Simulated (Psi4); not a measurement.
# B3LYP/def2-TZVPD (core potential, sweep point 4) run of [AgCl2]− (SMILES [Cl][Ag-][Cl])

What is the vertical singlet–triplet gap of [AgCl2]− at B3LYP/def2-TZVPD (core potential, sweep point 4)? 

The results are computed with Psi4 1.11.

## 1. The molecule

The species is [AgCl2]− (3 atoms), typed as a singlet with charge -1. SMILES: `[Cl][Ag-][Cl]`. The shape comes from GFN2-xTB, which is rough for such elements, and wasn't checked as a minimum.

Bond lengths: Ag1–Cl2 2.292 Å, Ag1–Cl3 2.292 Å. Angles: Cl2–Ag1–Cl3 180.0°.

## 2. A single-point energy at B3LYP/def2-TZVPD (core potential, sweep point 4)

The input, agcl2.dat:

```
memory 1600 MB

molecule m {
  -1 1
  Ag     0.000080     0.000050     0.000040
  Cl    -0.016310    -0.020570     2.291760
  Cl     0.016230     0.020520    -2.291810
  symmetry c1
}

set basis def2-TZVPD
set puream true
set scf_type pk
set dft_radial_points 50
set dft_spherical_points 194

energy("b3lyp")
```

Started as:

```bash
$ psi4 -n 1 agcl2.dat agcl2.out
```

agcl2.out:

```text
Psi4 1.11 release

   => Loading Basis Set <=

    Name: DEF2-TZVPD
    Role: ORBITAL
    Keyword: BASIS

    !!!  WARNING: ECP capability is in beta. Please check occupations closely.  !!!

         ---------------------------------------------------------
                                   SCF
                              RKS Reference
                        1 Threads,   1525 MiB Core
         ---------------------------------------------------------

  ==> Geometry <==

    Molecular point group: c1
    Full point group: C1v

    Geometry (in Angstrom), charge = -1, multiplicity = 1:

       Center              X                  Y                   Z               Mass
    ------------   -----------------  -----------------  -----------------  -----------------
         AG           0.000018694909     0.000053041284     0.000025098225   106.905091600000
         CL           0.000018694909     0.000053041284     2.291896467849    34.968852682000
         CL          -0.000075848086    -0.000215196541    -2.291973196933    34.968852682000

  Running in c1 symmetry.

  Rotational constants: A = 19718042.68868  B =      0.04589  C =      0.04589 [cm^-1]
  Rotational constants: A = 591132048458.89221  B =   1375.62889  C =   1375.62889 [MHz]
  Nuclear repulsion =  182.515915340064282

[... 131 lines left out ...]
                        Total Energy        Delta E     RMS |[F,P]|
[... 2 lines left out ...]
   @RKS iter   1: -1067.52719878060316   -4.74001e-01   4.85884e-03 DIIS/ADIIS
[... 1 line left out ...]
   @RKS iter   3: -1067.69976217455269   -3.36289e-01   7.06850e-04 DIIS/ADIIS
[... 1 line left out ...]
   @RKS iter   5: -1067.70343250141332   -9.41606e-04   7.97145e-05 DIIS
[... 1 line left out ...]
   @RKS iter   7: -1067.70348304923368   -3.77042e-06   4.44966e-06 DIIS
[... 1 line left out ...]
  Energy and wave function converged.
[... 25 lines left out ...]
    Final Occupation by Irrep:
              A
    DOCC [    27 ]
    NA   [    27 ]
    NB   [    27 ]

  @RKS Final Energy: -1067.70348316431978

   => Energetics <=

    Nuclear Repulsion Energy =            182.5159153400642822
    One-Electron Energy =               -1907.8129364367368908
    Two-Electron Energy =                 714.8800504436552501
    DFT Exchange-Correlation Energy =     -57.2865125113023765
    Empirical Dispersion Energy =           0.0000000000000000
    VV10 Nonlocal Energy =                  0.0000000000000000
    Total Energy =                      -1067.7034831643197776

Computation Completed

Properties will be evaluated at   0.000000,   0.000000,   0.000000 [a0]

Properties computed using the SCF density matrix

 Multipole Moments:

 ------------------------------------------------------------------------------------
     Multipole            Electronic (a.u.)      Nuclear  (a.u.)        Total (a.u.)
 ------------------------------------------------------------------------------------

 L = 1.  Multiply by 2.5417464519 to convert [e a0] to [Debye]
 Dipole X            :          0.0012255           -0.0011648            0.0000607
 Dipole Y            :          0.0034770           -0.0033049            0.0001721
 Dipole Z            :          0.0017571           -0.0015638            0.0001933
 Magnitude           :                                                    0.0002658

 ------------------------------------------------------------------------------------

	total time  =          5 seconds =       0.08 minutes

    Psi4 run time: 0:00:05.02
```

Run time: 6 s. Hardware: 1 thread of AMD EPYC 9R14 (Zen 4), shared host; peak memory 0.86 GiB.

## 3. The triplet

The input, calc.dat:

```
memory 1.6 GB

molecule {
  -1 3
  Ag     0.000080     0.000050     0.000040
  Cl    -0.016310    -0.020570     2.291760
  Cl     0.016230     0.020520    -2.291810
  symmetry c1
}

set globals {
  reference uks
  puream true
  scf_type pk
  dft_radial_points 50
  dft_spherical_points 194
  maxiter 100
}

energy("b3lyp/def2-TZVPD")
```

Started as:

```bash
$ psi4 -i calc.dat -o calc.out -n 1
```

calc.out, cut to the lines that bear on the results:

```text
[...]
    !!!  WARNING: ECP capability is in beta. Please check occupations closely.  !!!
[...]
  Running in c1 symmetry.
[...]
  Nuclear repulsion =  182.515915340064282
[...]
   @UKS iter   2: -1066.72599586771548    5.90860e-01   1.00875e-02 ADIIS/DIIS
[...]
   @UKS iter  10: -1067.52484242569767   -2.01070e-07   1.20118e-06 DIIS
[...]
   @S^2 Expected:                2.000000000E+00
[...]
  @UKS Final Energy: -1067.52484245453343
   => Energetics <=
    Nuclear Repulsion Energy =            182.5159153400642822
    One-Electron Energy =               -1905.2482799541980967
    Two-Electron Energy =                 712.4010589276605288
    DFT Exchange-Correlation Energy =     -57.1935367680601985
    Empirical Dispersion Energy =           0.0000000000000000
    VV10 Nonlocal Energy =                  0.0000000000000000
    Total Energy =                      -1067.5248424545334274
[...]
 Multipole Moments:
 ------------------------------------------------------------------------------------
     Multipole            Electronic (a.u.)      Nuclear  (a.u.)        Total (a.u.)
 ------------------------------------------------------------------------------------
 L = 1.  Multiply by 2.5417464519 to convert [e a0] to [Debye]
 Dipole X            :          0.0010961           -0.0011648           -0.0000687
 Dipole Y            :          0.0031086           -0.0033049           -0.0001962
 Dipole Z            :          0.0017420           -0.0015638            0.0001782
 Magnitude           :                                                    0.0002738
[...]
```

Wall time 10 s (1 thread of AMD EPYC 9R14 (Zen 4), shared host); peak memory 0.86 GiB.

## 4. Results

Level: B3LYP/def2-TZVPD (core potential, sweep point 4).

| quantity | value |
| --- | --- |
| singlet: total energy | -1067.70348 Eh |
| singlet: HOMO energy | -2.65 eV |
| singlet: LUMO energy | 3.09 eV |
| singlet: HOMO–LUMO gap | 5.74 eV |
| triplet: total energy | -1067.52484 Eh |
| triplet: HOMO energy (highest over α and β) | 1.24 eV |
| triplet: ⟨S²⟩ | 2.002 |
| vertical energy of the triplet above the singlet | 4.861 eV |

What this shows: The triplet holds its last electron at positive energy: it is probably unbound, and the gap below is then set by the finite basis. At this shape the triplet lies 4.86 eV (469 kJ/mol) above the singlet. For an anion a state so high probably lies above electron detachment. The HOMO (triplet) lies at positive energy, 1.24 eV: either the electron is unbound or self-interaction and a compact basis push the level up; values depend on the basis.
